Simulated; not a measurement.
# C4H6O (vinyl ether): PBE0/6-31G(d) (spherical functions)

What is the electronic atomisation energy of C4H6O (vinyl ether) at PBE0/6-31G* (spherical functions)? 

The calculation is run with an electronic-structure code.

48 further runs of the same task are left out: 48 set aside as unsound or not needed.

**1. The molecule**

C4H6O has 11 atoms, charge 0, and is taken as a singlet. SMILES: `C=COC=C`. Geometry: relaxed at PBE0-D4/def2-TZVP. This is one conformer, not always the lowest.

Bond lengths: C1–C2 1.326 Å, C2–O3 1.356 Å, O3–C4 1.361 Å, C4–C5 1.322 Å, C1–H6 1.082 Å, C1–H7 1.081 Å, C2–H8 1.084 Å, C4–H9 1.087 Å, C5–H10 1.083 Å, C5–H11 1.081 Å. Some angles: C1–C2–O3 127.2°, C2–O3–C4 118.1°, O3–C4–C5 121.8°, C1–C2–H8 122.6°, O3–C2–H8 110.2°, C2–C1–H6 123.1°, C2–C1–H7 118.8°, O3–C4–H9 114.6°, C5–C4–H9 123.6°, C4–C5–H10 121.4°.

**2. A single-point energy at PBE0/6-31G(d) (spherical functions)**

File molecule.yaml:

```yaml
crystal:
  periodic: [false, false, false]
  atoms:
    - {symbol: C, position_ang: [-0.560150, 1.374220, 1.162160]}
    - {symbol: C, position_ang: [-0.985810, 0.122900, 1.051000]}
    - {symbol: O, position_ang: [-0.508650, -0.834390, 0.217800]}
    - {symbol: C, position_ang: [0.249700, -0.441100, -0.841770]}
    - {symbol: C, position_ang: [1.205150, -1.208700, -1.336880]}
    - {symbol: H, position_ang: [0.269950, 1.769030, 0.591660]}
    - {symbol: H, position_ang: [-1.047570, 2.029340, 1.870310]}
    - {symbol: H, position_ang: [-1.788200, -0.277460, 1.659390]}
    - {symbol: H, position_ang: [-0.031470, 0.518490, -1.267840]}
    - {symbol: H, position_ang: [1.463400, -2.155000, -0.878990]}
    - {symbol: H, position_ang: [1.733670, -0.897320, -2.226850]}
basis:
  gaussian:
    orbitals: 6-31G_st_-spherical.json
output: {orbitals: {seedname: orbitals}}
hamiltonian:
  xc: {name: PBE0}
accuracy: high
```

The basis set 6-31G* is read from a file made from the Basis Set Exchange's data (not shown).

The run is started by

```console
$ dft run molecule.yaml --threads 1 --pin off --max-ram 3480MiB --events-out events.jsonl --progress --plain --runs-dir runs
```

The log of the run:

```text
Warning: RAYON_NUM_THREADS=1 ignored (pool sized by the plan → 1); use --threads N
Functional definition: PBE0
  name "PBE0"
  parameter a = 0.25
  parameter kappa = 0.804
  parameter beta = 0.06672455060314922
  exchange = (1 - a)*pbe_x(kappa = kappa, mu = beta*pi^2/3) + a*exact_x
  correlation = pbe_c(beta = beta)
2012 factors; integrals over basis functions are off by at most 3.1e-9 eV
mean field evaluation 1: about -6278.2962 eV, gradient 4.5e1 eV
mean field evaluation 2: about -6278.5328 eV, gradient 4.3e1 eV
mean field evaluation 4: about -6283.1948 eV, gradient 2.2e0 eV
mean field evaluation 8: about -6283.5277 eV, gradient 1.4e-1 eV
mean field evaluation 16: about -6283.5278 eV, gradient 5.2e-5 eV
mean field -6283.52780375 eV, -230.9153876597 hartree, gradient 2.7e-8 eV, S^2 0.000000; 0 other end points of the search recorded, 0 dependent functions left out
reference -6283.52780553 eV, -230.9153877251 hartree; 19, 19 occupied and 63, 63 virtual orbitals, 2012 factors
Total energy: -6283.52780553 eV, -230.9153877251 hartree
```

Run time: 8.1 s. Hardware: 1 thread of Arm Neoverse V1, shared host; peak memory 0.27 GiB.

**3. The C atom**

File input.yaml:

```yaml
crystal:
  periodic: [false, false, false]
  atoms:
    - {symbol: C, position_ang: [0.000000, 0.000000, 0.000000]}
basis:
  gaussian: {orbitals: 6-31G_st_-spherical.json}
magnetization: {spin_polarized: true, initial_magnetization: 2}
hamiltonian: {xc: {name: PBE0}}
accuracy: high
```

The basis set 6-31G* is read from a file made from the Basis Set Exchange's data (not shown).

Run the same way, it converges to -37.79246 Eh (log not shown).

**4. The H atom at the same level**

File in.yaml:

```yaml
crystal:
  periodic: [false, false, false]
  atoms:
    - symbol: H
      position_ang: [0.000000, 0.000000, 0.000000]
basis:
  gaussian: {orbitals: "6-31G*"}
magnetization: {spin_polarized: true, initial_magnetization: 1}
hamiltonian: {xc: {name: PBE0}}
accuracy: high
```

Run the same way, it converges to -0.49911 Eh (log not shown).

**5. The O atom, same level**

File in.yaml:

```yaml
crystal:
  periodic: [false, false, false]
  atoms:
    - {symbol: O, position_ang: [0.000000, 0.000000, 0.000000]}
basis:
  gaussian:
    orbitals: 6-31G_st_-spherical.json
magnetization:
  spin_polarized: true
  initial_magnetization: 2
hamiltonian:
  xc: pbe0
accuracy: high
```

The basis set 6-31G* is read from a file made from the Basis Set Exchange's data (not shown).

Run the same way, it converges to -74.98386 Eh (log not shown).

**6. Results**

Level: PBE0/6-31G* (spherical functions).

| quantity | value |
| --- | --- |
| molecule: total energy | -230.91539 Eh |
| molecule: HOMO energy | -6.39 eV |
| molecule: LUMO energy | 0.55 eV |
| molecule: HOMO–LUMO gap | 6.94 eV |
| C atom: total energy | -37.79246 Eh |
| C atom: ⟨S²⟩ | 2.002 |
| H atom: total energy | -0.49911 Eh |
| H atom: ⟨S²⟩ | 0.750 |
| O atom: total energy | -74.98386 Eh |
| O atom: ⟨S²⟩ | 2.002 |
| electronic atomisation energy | 48.084 eV |

What this shows: Taking the molecule apart into free atoms costs 48.08 eV (1109 kcal/mol), before zero-point energy and without spin-orbit coupling.
